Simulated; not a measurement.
A first try at the interaction energy of a dimer with the counterpoise correction of BH3OS, SMILES OBS, using the program, Python API.

`dimer_bh3os.py`
```python
"""Interaction energy of two BH3OS molecules, with the counterpoise correction."""

import dft

FIRST = [
    ("O", (-1.0886, -0.0893, -0.9855)),
    ("B", (0.0504, 0.1699, -0.3626)),
    ("S", (0.359, -0.3809, 1.3367)),
    ("H", (-1.7676, -0.5831, -0.5219)),
    ("H", (0.8683, 0.7709, -0.9409)),
    ("H", (1.5786, 0.1125, 1.4742)),
]
SECOND = [
    ("O", (0.5262, 2.5842, -2.6074)),
    ("B", (-0.6936, 2.984, -2.9313)),
    ("S", (-2.0091, 3.1425, -1.6944)),
    ("H", (0.716, 2.3735, -1.6913)),
    ("H", (-0.9089, 3.2384, -4.051)),
    ("H", (-2.9746, 3.5526, -2.5002)),
]

def energy(atoms, ghosts=()):
    molecule = dft.Crystal.molecule()
    for symbol, xyz in atoms:
        molecule = molecule.atom(symbol, xyz)
    calc = (
        molecule.calculation()
        .basis(gaussian="def2-SVP")
        .functional("pbe0", dispersion="d4")
    )
    deck = calc.input()
    if ghosts:
        deck = deck.set(dft.key.basis.gaussian.ghost_atoms, [{"symbol": s, "position_ang": list(xyz)} for s, xyz in ghosts])
    return dft.Session.from_dict(deck).plan().execute().report["energy_ev"]

# monomers in their own basis and in the basis of the dimer
both = energy(FIRST + SECOND)
alone = energy(FIRST) + energy(SECOND)
ghosted = energy(FIRST, SECOND) + energy(SECOND, FIRST)
print(f"dimer {both:.6f} eV")
print(f"interaction, uncorrected   {96.485332 * (both - alone):8.3f} kJ/mol")
print(f"interaction, counterpoise  {96.485332 * (both - ghosted):8.3f} kJ/mol")
print(f"basis-set superposition    {96.485332 * (alone - ghosted):8.3f} kJ/mol")
```

```console
$ python dimer_bh3os.py
Traceback (most recent call last):
  File "dimer_bh3os.py", line 37, in <module>
    both = energy(FIRST + SECOND)
  File "dimer_bh3os.py", line 34, in energy
    return dft.Session.from_dict(deck).plan().execute().report["energy_ev"]
           ~~~~~~~~~~~~~~~~~~~~~~~~~~~~~~~~~~~~~~~~~~~~~~~~~~~~~~^^^^^^^^^^^^^
KeyError: 'energy_ev'
$ echo $?
1
```

Why does it end like this?

The fault: the report has no such key (the free energy stands under free_energy_ev). The change:

```diff
--- before
+++ after
@@ -33,3 +33,3 @@
         deck = deck.set(dft.key.basis.gaussian.ghost_atoms, [{"symbol": s, "position_ang": list(xyz)} for s, xyz in ghosts])
-    return dft.Session.from_dict(deck).plan().execute().report["energy_ev"]
+    return dft.Session.from_dict(deck).plan().execute().report["free_energy_ev"]
```

The mended script runs so:

```console
$ python dimer_bh3os.py
dimer -27194.423141 eV
interaction, uncorrected     -7.266 kJ/mol
interaction, counterpoise    -0.293 kJ/mol
basis-set superposition       6.973 kJ/mol
```

Caveats:
- Total energies depend on the basis set; only differences at equal settings carry meaning.
- The dimer is a generated trial pose of unrelaxed monomers, not a minimum, so the figure is no binding energy, and the basis set is small.
- Hardware and time: 15 s on 1 thread of Arm Neoverse V1, with other jobs on the host, peak memory 0.32 GiB.
